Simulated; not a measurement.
# NiAg2F4, relaxed

Aim: in NiAg2F4, a known cell with elements exchanged on some sites, relax the atoms in a fixed cell, then read levels, charges and fields where it ends.

All numbers below are computed with an electronic-structure code (DFT, r2SCAN, collinear spin, plane waves, PAW).

## 1. Geometry

Cell: a = 3.700 Å, b = 3.697 Å, c = 6.579 Å, α = 73.82°, β = 73.50°, γ = 89.97°. Nearest neighbours (Å): Ag1: 7 F at 2.32 to 2.73; Ag2: 9 F at 2.33 to 2.75; Ni3: 6 F at 1.65 to 2.06; F4: 2 Ni at 1.80 to 1.91, 2 Ag at 2.40 to 2.45; F5: 2 Ni at 1.65 to 2.06, 1 Ag at 2.33; F6: 1 Ni at 1.95, 5 Ag at 2.32 to 2.75; F7: 1 Ni at 1.81, 3 Ag at 2.33 to 2.57.

Structure file:

```xyz
7
Lattice="0.0008 3.6999 -0.0054 3.6973 0.0008 0.0050 1.8409 1.8592 -6.0366" Properties=species:S:1:pos:R:3 pbc="T T T"
Ag    1.8521    2.0337   -1.8741
Ag    3.5755    3.7720   -4.4151
Ni    3.7055    3.6581   -0.0730
F     5.4596    3.7223   -5.9827
F     3.9019    5.5092   -5.9314
F     1.6459    1.8310   -4.1737
F     3.4559    3.7287   -1.8608
```

It starts from an earlier solution of the starting cell (checkpoint.read).

## 2. The relaxation

input.yaml

```yaml
crystal:
  lattice:
    - [0.000844, 3.699869, -0.005416]
    - [3.697336, 0.000844, 0.005013]
    - [1.840916, 1.859189, -6.036626]
  atoms:
    - { symbol: Ag, position: [0.393617, 0.346304, 0.310382] }
    - { symbol: Ag, position: [0.651885, 0.602776, 0.731294] }
    - { symbol: Ni, position: [0.982439, 0.995982, 0.012036] }
    - { symbol: F, position: [0.507659, 0.982891, 0.991421] }
    - { symbol: F, position: [0.995356, 0.566097, 0.982148] }
    - { symbol: F, position: [0.147444, 0.100891, 0.69135] }
    - { symbol: F, position: [0.852771, 0.78109, 0.308132] }
kpoints:
  mp_grid: { grid: [5, 5, 3], shift: [0.0, 0.0, 0.0] }
magnetization:
  spin_polarized: true
scf:
  occupations: { method: fermi_dirac, width: 0.05 }
  lower_state_search: "off"
hamiltonian:
  pseudopotentials: { kind: paw }
  xc: r2scan
basis:
  ecutwfc: 500
  fft_grid_basis: typed
relax:
  max_steps: 80
output:
  forces: true
  stress: true
  eigenvalues: true
  bader: false
  populations: true
  elf: true
  write_potential: true
  volumetric_format: npy
  dos:
    e_range: [-12, 8]
    de: 0.05
    projected: { site_lists: { Ag: [Ag], F: [F], Ni: [Ni] } }
checkpoint:
  read: saved_state
```

The run is started by

```console
> dft run input.yaml --threads 2 --pin off --max-ram 4096MiB --backend cpu --events-out ev --progress --plain --runs-dir out
```

Log:

```text
Warning: output.stress: scf.convergence.dr2_threshold = 1e-7 eV (the SCF's general default) is looser than the 7e-10 eV advised for a printed stress (1e-10 eV for each atom of the cell: 7). What an SCF threshold leaves in a stress goes as its square root, and in the free energy as the threshold itself, and one threshold admits the most on a small cell: of the crystals measured, under no hybrid functional and no lock of the moments, on runs that ended without the residual-converged pass, on stresses that held no estimate of that error, the worst erred by over 100 MPa in a component at 1e-7 eV an atom and by under 5 at 1e-10. Every solve of this run answers to scf.convergence.dr2_threshold, and the tensor of one is reported: a single SCF on the reported geometry and on this run's grids (its basis.xc_grid and basis.ecutrho_ratio typed), with scf.convergence.dr2_threshold at 7e-10 eV or tighter, prints it and tightens no other solve. Else set scf.convergence.dr2_threshold to 7e-10 eV or tighter. The threshold is an SCF's pass mark: one that does not reach it within its budget of iterations ends unconverged, or closes short of it on a stop that the run arms, and scf.convergence.dr2_threshold's page says what that costs each kind of run
Warning: RAYON_NUM_THREADS=2 ignored (pool sized by the plan → 2); use --threads N
Engine: dft, aarch64-unknown-linux-gnu
Pseudopotentials: kind: paw
Pseudopotential: Ag, paw, valence charge 19, recommended cutoff 500 eV (meta_gga), Ag.paw
Pseudopotential: Ni, paw, valence charge 18, recommended cutoff 500 eV (meta_gga), Ni.paw
Pseudopotential: F, paw, valence charge 7, recommended cutoff 500 eV (meta_gga), F.paw
Functional definition: r2SCAN
  parameter k0 = 0.174
  parameter k1 = 0.065
  parameter a1 = 4.9479
  exchange = r2scan_x(k0 = k0, k1 = k1, a1 = a1)
  correlation = r2scan_c
Crystal: 7 atoms, lattice volume = 82.576 Å³
Basis set: ecut = 500 eV, 2085 PW (Γ), exchange–correlation on 108×108×192 points (64 copies of the dense FFT grid, shifted against one another)
Bands: 51, of which v1, the nominal top of the filled ones, is band 42 counted from 1 (41 counted from 0)
Symmetry: 1 space group operations
Space group: P1 (ITA 1), of the structure as read, at distance tolerance 4.4e-5 Å
k-points: 38 of 75 (time reversal used)
Non-local potential: Ag, projectors of the file, l = 0: 3, l = 1: 2, l = 2: 2, l = 3: 1
Non-local potential: Ni, projectors of the file, l = 0: 3, l = 1: 2, l = 2: 3, l = 3: 1
Non-local potential: F, projectors of the file, l = 0: 2, l = 1: 2, l = 2: 1
PAW form: soft (Blöchl's): semilocal exchange-correlation on the pseudo side does not see the compensation charge
PAW frozen core: Ag, regenerated for the run's functional (the file was generated under x = pbe(κ = 0.804, μ = 0.2195149727645171), c = pbe(β = 0.06672455060314922))
PAW frozen core: Ni, regenerated for the run's functional (the file was generated under x = pbe(κ = 0.804, μ = 0.2195149727645171), c = pbe(β = 0.06672455060314922))
PAW frozen core: F, regenerated for the run's functional (the file was generated under x = pbe(κ = 0.804, μ = 0.2195149727645171), c = pbe(β = 0.06672455060314922))
PAW one-centre angular grid: Ag, 590 points (default); XC on 160 Gauss nodes
PAW one-centre angular grid: Ni, 590 points (default); XC on 160 Gauss nodes
PAW one-centre angular grid: F, 302 points (default); XC on 160 Gauss nodes
Initial density: read from a saved state, or passed on in memory by an earlier SCF of this step, an earlier step, the calling program or the single point that the run made first
Initial wavefunctions: pseudopotential atomic-orbital guess
Functional: x = r2scan, c = r2scan; τ floored in thin density (d = 2e-4 eV/Å³)
iter 1 solved again at ethr=4.43e-5 eV; its pass at ethr=3.10e-3 eV (dr2=3.72e-2 eV) is discarded
SCF iter   1: F=-24289.713567 eV  HF=-24288.187730 eV  |F-HF|=1.53e0  |Δ(HF+E_count)|=         —  Δρ=2.72e-2 (↑6.56e-3 ↓2.72e-2)  dr2=3.75e-2  dr2_τ=1.75e-2  dr2_m=1.63e-1  M=1.973 μB ∫|m|=2.064 μB  β_m=0.30  ethr=4.43e-5  ⟨swp⟩=2.1  Hψ=21098  notcnv=0
preconditioner: auto → Resta (q_TF=auto, 2.736 Å⁻¹)  ε∞=5.6  [insulator: Δε(μ)=0.567 eV  Ē_g=14.681 eV  σ=0.050 eV  W_gap=0.83  n_scr=32 (ndim 8)  ℏωp=31.7 eV  f_vac=0.079  D(μ)=0.45/eV (n_scr^D=0)  ε∞_Penn≈5.6]
spin=Collinear: Resta preconditioning applied to the charge; magnetization (m = ρ↑ − ρ↓) channel mixes plain (no charge-response kernel on spin).
SCF iter   2: F=-24289.753137 eV  HF=-24289.109867 eV  |F-HF|=6.43e-1  |Δ(HF+E_count)|=   9.22e-1  Δρ=1.93e-2 (↑4.47e-3 ↓1.93e-2)  dr2=1.73e-2  dr2_τ=3.71e-1  dr2_m=8.14e-2  M=1.973 μB ∫|m|=2.049 μB  β_m=0.65  ethr=4.43e-5  ⟨swp⟩=2.5  Hψ=8429  notcnv=0
SCF iter   3: F=-24289.772826 eV  HF=-24289.775686 eV  |F-HF|=2.86e-3  |Δ(HF+E_count)|=   6.66e-1  Δρ=1.70e-3 (↑1.63e-3 ↓1.70e-3)  dr2=4.63e-3  dr2_τ=2.33e-4  dr2_m=2.60e-4  M=1.974 μB ∫|m|=2.025 μB  β_m=0.54  ethr=2.06e-5  ⟨swp⟩=3.0  Hψ=8517  notcnv=0
SCF iter   4: F=-24289.776259 eV  HF=-24289.776060 eV  |F-HF|=1.98e-4  |Δ(HF+E_count)|=   3.74e-4  Δρ=5.32e-4 (↑4.13e-4 ↓5.32e-4)  dr2=3.10e-4  dr2_τ=2.83e-5  dr2_m=6.87e-5  M=1.976 μB ∫|m|=2.026 μB  β_m=0.63  ethr=5.52e-6  ⟨swp⟩=2.0  Hψ=7734  notcnv=0  defer=2
SCF iter   5: F=-24289.776338 eV  HF=-24289.776343 eV  |F-HF|=4.62e-6  |Δ(HF+E_count)|=   2.83e-4  Δρ=3.00e-4 (↑2.36e-4 ↓3.00e-4)  dr2=1.29e-4  dr2_τ=3.47e-6  dr2_m=2.54e-5  M=1.976 μB ∫|m|=2.026 μB  β_m=0.72  ethr=3.69e-7  ⟨swp⟩=2.0  Hψ=7551  notcnv=0  defer=2
SCF iter   6: F=-24289.776415 eV  HF=-24289.776418 eV  |F-HF|=2.86e-6  |Δ(HF+E_count)|=   7.48e-5  Δρ=1.44e-4 (↑1.20e-4 ↓1.44e-4)  dr2=3.06e-5  dr2_τ=8.71e-7  dr2_m=4.31e-6  M=1.976 μB ∫|m|=2.026 μB  β_m=0.78  ethr=1.53e-7  ⟨swp⟩=2.0  Hψ=6454  notcnv=0  defer=2
SCF iter   7: F=-24289.776439 eV  HF=-24289.776439 eV  |F-HF|=3.72e-7  |Δ(HF+E_count)|=   2.16e-5  Δρ=3.67e-5 (↑2.31e-5 ↓3.67e-5)  dr2=2.19e-6  dr2_τ=4.09e-8  dr2_m=2.15e-7  M=1.976 μB ∫|m|=2.025 μB  β_m=0.89  ethr=3.64e-8  ⟨swp⟩=2.0  Hψ=5821  notcnv=0  defer=2
SCF iter   8: F=-24289.776440 eV  HF=-24289.776440 eV  |F-HF|=1.63e-7  |Δ(HF+E_count)|=   3.59e-7  Δρ=1.35e-5 (↑1.04e-5 ↓1.35e-5)  dr2=3.90e-7  dr2_τ=9.37e-9  dr2_m=1.80e-8  M=1.976 μB ∫|m|=2.025 μB  β_m=0.83  ethr=2.61e-9  ⟨swp⟩=2.4  Hψ=6357  notcnv=0  defer=2
SCF iter   9: F=-24289.776440 eV  HF=-24289.776440 eV  |F-HF|=1.08e-8  |Δ(HF+E_count)|=  9.20e-10  Δρ=6.52e-6 (↑4.51e-6 ↓6.52e-6)  dr2=7.95e-8  dr2_τ=2.16e-9  dr2_m=6.14e-9  M=1.976 μB ∫|m|=2.025 μB  ethr=1.19e-10  ⟨swp⟩=9.2  Hψ=25974  notcnv=0
SCF 1 converged in 9 iterations: F = -24289.776440 eV  dr2 = 7.95e-8
relax step   1: F+E_penalty+E_count = -24289.77643970 eV  Δ(F+E_penalty+E_count) = +0.000e0 eV  max|allowed force component| = 7.577e0 eV/Å  Δτ_max = 0.0000 Å  (9 SCF iters, accepted)
Initial density: handed on by an earlier stage of this run
Initial wavefunctions: those handed on with the density
iter 1 solved again at ethr=5.47e-4 eV; its pass at ethr=3.10e-3 eV (dr2=4.60e-1 eV) is discarded
SCF iter   1: F=-24290.503752 eV  HF=-24289.909825 eV  |F-HF|=5.94e-1  |Δ(HF+E_count)|=         —  Δρ=2.07e-2 (↑1.94e-2 ↓2.07e-2)  dr2=4.64e-1  dr2_τ=1.32e0  dr2_m=1.50e-1  M=1.975 μB ∫|m|=2.027 μB  β_m=0.30  ethr=5.47e-4  ⟨swp⟩=1.0  Hψ=16248  notcnv=0  defer=188
preconditioner: auto → Resta (q_TF=auto, 2.736 Å⁻¹)  ε∞=5.7  [insulator: Δε(μ)=0.134 eV  Ē_g=14.634 eV  σ=0.050 eV  W_gap=0.53  n_scr=32 (ndim 8)  ℏωp=31.7 eV  f_vac=0.054  D(μ)=0.38/eV (n_scr^D=0)  ε∞_Penn≈5.7]
spin=Collinear: Resta preconditioning applied to the charge; magnetization (m = ρ↑ − ρ↓) channel mixes plain (no charge-response kernel on spin).
SCF iter   2: F=-24290.683806 eV  HF=-24290.669372 eV  |F-HF|=1.44e-2  |Δ(HF+E_count)|=   7.60e-1  Δρ=1.39e-2 (↑1.31e-2 ↓1.39e-2)  dr2=1.77e-1  dr2_τ=4.41e-3  dr2_m=7.33e-2  M=1.977 μB ∫|m|=2.031 μB  β_m=0.56  ethr=5.47e-4  ⟨swp⟩=3.0  Hψ=7625  notcnv=0  defer=188
SCF iter   3: F=-24290.745769 eV  HF=-24290.751102 eV  |F-HF|=5.33e-3  |Δ(HF+E_count)|=   8.17e-2  Δρ=3.98e-3 (↑3.37e-3 ↓3.98e-3)  dr2=1.89e-2  dr2_τ=6.37e-4  dr2_m=1.91e-3  M=1.978 μB ∫|m|=2.032 μB  β_m=0.55  ethr=2.11e-4  ⟨swp⟩=2.6  Hψ=7680  notcnv=0  defer=259
SCF iter   4: F=-24290.751717 eV  HF=-24290.752940 eV  |F-HF|=1.22e-3  |Δ(HF+E_count)|=   1.84e-3  Δρ=1.76e-3 (↑1.69e-3 ↓1.76e-3)  dr2=4.27e-3  dr2_τ=7.73e-5  dr2_m=1.13e-4  M=1.980 μB ∫|m|=2.034 μB  β_m=0.73  ethr=2.25e-5  ⟨swp⟩=2.1  Hψ=7364  notcnv=0  defer=295
SCF iter   5: F=-24290.751631 eV  HF=-24290.753113 eV  |F-HF|=1.48e-3  |Δ(HF+E_count)|=   1.73e-4  Δρ=9.42e-4 (↑8.99e-4 ↓9.42e-4)  dr2=1.74e-3  dr2_τ=1.56e-5  dr2_m=2.56e-5  M=1.979 μB ∫|m|=2.033 μB  β_m=0.69  ethr=5.08e-6  ⟨swp⟩=2.0  Hψ=7171  notcnv=0  defer=294
SCF iter   6: F=-24290.752672 eV  HF=-24290.752814 eV  |F-HF|=1.42e-4  |Δ(HF+E_count)|=   2.99e-4  Δρ=3.49e-4 (↑3.49e-4 ↓3.24e-4)  dr2=2.22e-4  dr2_τ=2.73e-6  dr2_m=1.09e-5  M=1.981 μB ∫|m|=2.035 μB  β_m=0.65  ethr=2.07e-6  ⟨swp⟩=2.0  Hψ=7013  notcnv=0  defer=294
SCF iter   7: F=-24290.752785 eV  HF=-24290.752792 eV  |F-HF|=7.83e-6  |Δ(HF+E_count)|=   2.15e-5  Δρ=1.66e-4 (↑8.18e-5 ↓1.66e-4)  dr2=4.27e-5  dr2_τ=4.01e-7  dr2_m=3.96e-6  M=1.981 μB ∫|m|=2.035 μB  β_m=0.82  ethr=1.19e-7  ⟨swp⟩=13.3  Hψ=34227  notcnv=0
SCF iter   8: F=-24290.752816 eV  HF=-24290.752816 eV  |F-HF|=8.89e-7  |Δ(HF+E_count)|=   2.32e-5  Δρ=7.20e-5 (↑3.35e-5 ↓7.20e-5)  dr2=2.74e-6  dr2_τ=7.89e-8  dr2_m=7.44e-7  M=1.981 μB ∫|m|=2.035 μB  ethr=5.08e-8  ⟨swp⟩=11.4  Hψ=36187  notcnv=0
SCF 2 converged in 8 iterations: F = -24290.752816 eV  dr2 = 2.74e-6
relax step   2: F+E_penalty+E_count = -24290.75281650 eV  Δ(F+E_penalty+E_count) = -9.764e-1 eV  max|allowed force component| = 4.134e0 eV/Å  Δτ_max = 0.1449 Å  (8 SCF iters, dr2 threshold 1.00e-4 eV, accepted)
iter 1 solved again at ethr=1.08e-3 eV; its pass at ethr=3.10e-3 eV (dr2=9.06e-1 eV) is discarded
SCF iter   1: F=-24290.716907 eV  HF=-24289.880350 eV  |F-HF|=8.37e-1  |Δ(HF+E_count)|=         —  Δρ=3.59e-2 (↑3.28e-2 ↓3.59e-2)  dr2=9.16e-1  dr2_τ=2.51e0  dr2_m=5.38e-1  M=2.000 μB ∫|m|=2.044 μB  β_m=0.30  ethr=1.08e-3  ⟨swp⟩=1.0  Hψ=16558  notcnv=0  defer=177
preconditioner: auto → Resta (q_TF=auto, 2.736 Å⁻¹)  ε∞=5.7  [insulator: Δε(μ)=0.637 eV  Ē_g=14.612 eV  σ=0.050 eV  W_gap=0.99  n_scr=32 (ndim 8)  ℏωp=31.7 eV  f_vac=0.057  D(μ)=0.00/eV (n_scr^D=0)  ε∞_Penn≈5.7]
spin=Collinear: Resta preconditioning applied to the charge; magnetization (m = ρ↑ − ρ↓) channel mixes plain (no charge-response kernel on spin).
SCF iter   2: F=-24291.004581 eV  HF=-24290.842738 eV  |F-HF|=1.62e-1  |Δ(HF+E_count)|=   9.62e-1  Δρ=2.46e-2 (↑2.26e-2 ↓2.46e-2)  dr2=4.23e-1  dr2_τ=1.17e-2  dr2_m=2.64e-1  M=2.000 μB ∫|m|=2.046 μB  β_m=0.60  ethr=1.08e-3  ⟨swp⟩=2.9  Hψ=7616  notcnv=0  defer=177
SCF iter   3: F=-24291.172344 eV  HF=-24291.183297 eV  |F-HF|=1.10e-2  |Δ(HF+E_count)|=   3.41e-1  Δρ=5.27e-3 (↑4.63e-3 ↓5.27e-3)  dr2=3.28e-2  dr2_τ=1.69e-3  dr2_m=2.49e-3  M=2.000 μB ∫|m|=2.046 μB  β_m=0.59  ethr=5.04e-4  ⟨swp⟩=2.7  Hψ=8527  notcnv=0  defer=305
SCF iter   4: F=-24291.183648 eV  HF=-24291.184349 eV  |F-HF|=7.01e-4  |Δ(HF+E_count)|=   1.05e-3  Δρ=2.14e-3 (↑1.88e-3 ↓2.14e-3)  dr2=5.80e-3  dr2_τ=1.45e-4  dr2_m=2.12e-4  M=2.000 μB ∫|m|=2.046 μB  β_m=0.71  ethr=3.90e-5  ⟨swp⟩=2.0  Hψ=6609  notcnv=0  defer=305
SCF iter   5: F=-24291.184775 eV  HF=-24291.185121 eV  |F-HF|=3.46e-4  |Δ(HF+E_count)|=   7.71e-4  Δρ=9.93e-4 (↑8.35e-4 ↓9.93e-4)  dr2=1.33e-3  dr2_τ=2.69e-5  dr2_m=6.74e-5  M=2.000 μB ∫|m|=2.045 μB  β_m=0.82  ethr=6.91e-6  ⟨swp⟩=2.1  Hψ=6169  notcnv=0  defer=305
SCF iter   6: F=-24291.185291 eV  HF=-24291.185334 eV  |F-HF|=4.30e-5  |Δ(HF+E_count)|=   2.13e-4  Δρ=4.42e-4 (↑2.39e-4 ↓4.42e-4)  dr2=1.64e-4  dr2_τ=2.19e-6  dr2_m=2.41e-5  M=2.000 μB ∫|m|=2.045 μB  β_m=0.88  ethr=1.58e-6  ⟨swp⟩=2.0  Hψ=6664  notcnv=0  defer=305
SCF iter   7: F=-24291.185405 eV  HF=-24291.185471 eV  |F-HF|=6.57e-5  |Δ(HF+E_count)|=   1.38e-4  Δρ=3.54e-4 (↑1.99e-4 ↓3.54e-4)  dr2=9.25e-5  dr2_τ=8.81e-7  dr2_m=1.22e-5  M=2.000 μB ∫|m|=2.045 μB  β_m=0.84  ethr=1.96e-7  ⟨swp⟩=2.0  Hψ=6851  notcnv=0  defer=305
SCF iter   8: F=-24291.185533 eV  HF=-24291.185529 eV  |F-HF|=4.45e-6  |Δ(HF+E_count)|=   5.76e-5  Δρ=1.66e-4 (↑6.97e-5 ↓1.66e-4)  dr2=1.13e-5  dr2_τ=2.21e-7  dr2_m=4.10e-6  M=2.000 μB ∫|m|=2.045 μB  β_m=0.92  ethr=1.10e-7  ⟨swp⟩=15.8  Hψ=39640  notcnv=0
SCF iter   9: F=-24291.185562 eV  HF=-24291.185565 eV  |F-HF|=2.21e-6  |Δ(HF+E_count)|=   3.57e-5  Δρ=9.65e-5 (↑6.44e-5 ↓9.65e-5)  dr2=8.22e-6  dr2_τ=1.78e-7  dr2_m=9.09e-7  M=2.000 μB ∫|m|=2.045 μB  ethr=1.35e-8  ⟨swp⟩=11.3  Hψ=35507  notcnv=0
SCF 3 converged in 9 iterations: F = -24291.185562 eV  dr2 = 8.22e-6
relax step   3: F+E_penalty+E_count = -24291.18556235 eV  Δ(F+E_penalty+E_count) = -4.327e-1 eV  max|allowed force component| = 3.445e-1 eV/Å  Δτ_max = 0.1991 Å  (9 SCF iters, dr2 threshold 1.00e-4 eV, accepted)
SCF iter   1: F=-24291.047090 eV  HF=-24290.793546 eV  |F-HF|=2.54e-1  |Δ(HF+E_count)|=         —  Δρ=1.03e-2 (↑9.46e-3 ↓1.03e-2)  dr2=2.87e-1  dr2_τ=4.41e-1  dr2_m=1.64e-2  M=1.979 μB ∫|m|=2.031 μB  β_m=0.30  ethr=1.40e-3  ⟨swp⟩=4.0  Hψ=9107  notcnv=0  defer=309
preconditioner: auto → Resta (q_TF=auto, 2.736 Å⁻¹)  ε∞=5.6  [insulator: Δε(μ)=0.182 eV  Ē_g=14.706 eV  σ=0.050 eV  W_gap=0.70  n_scr=32 (ndim 8)  ℏωp=31.7 eV  f_vac=0.052  D(μ)=0.28/eV (n_scr^D=0)  ε∞_Penn≈5.6]
spin=Collinear: Resta preconditioning applied to the charge; magnetization (m = ρ↑ − ρ↓) channel mixes plain (no charge-response kernel on spin).
```

(Part 1 of 2 ends here.)

Run time: the run behind this (7 atoms in its input) took 6.6 min on 2 threads of Arm Neoverse V1, with a peak memory of 0.79 GiB. The host was shared, and the program was a development build.
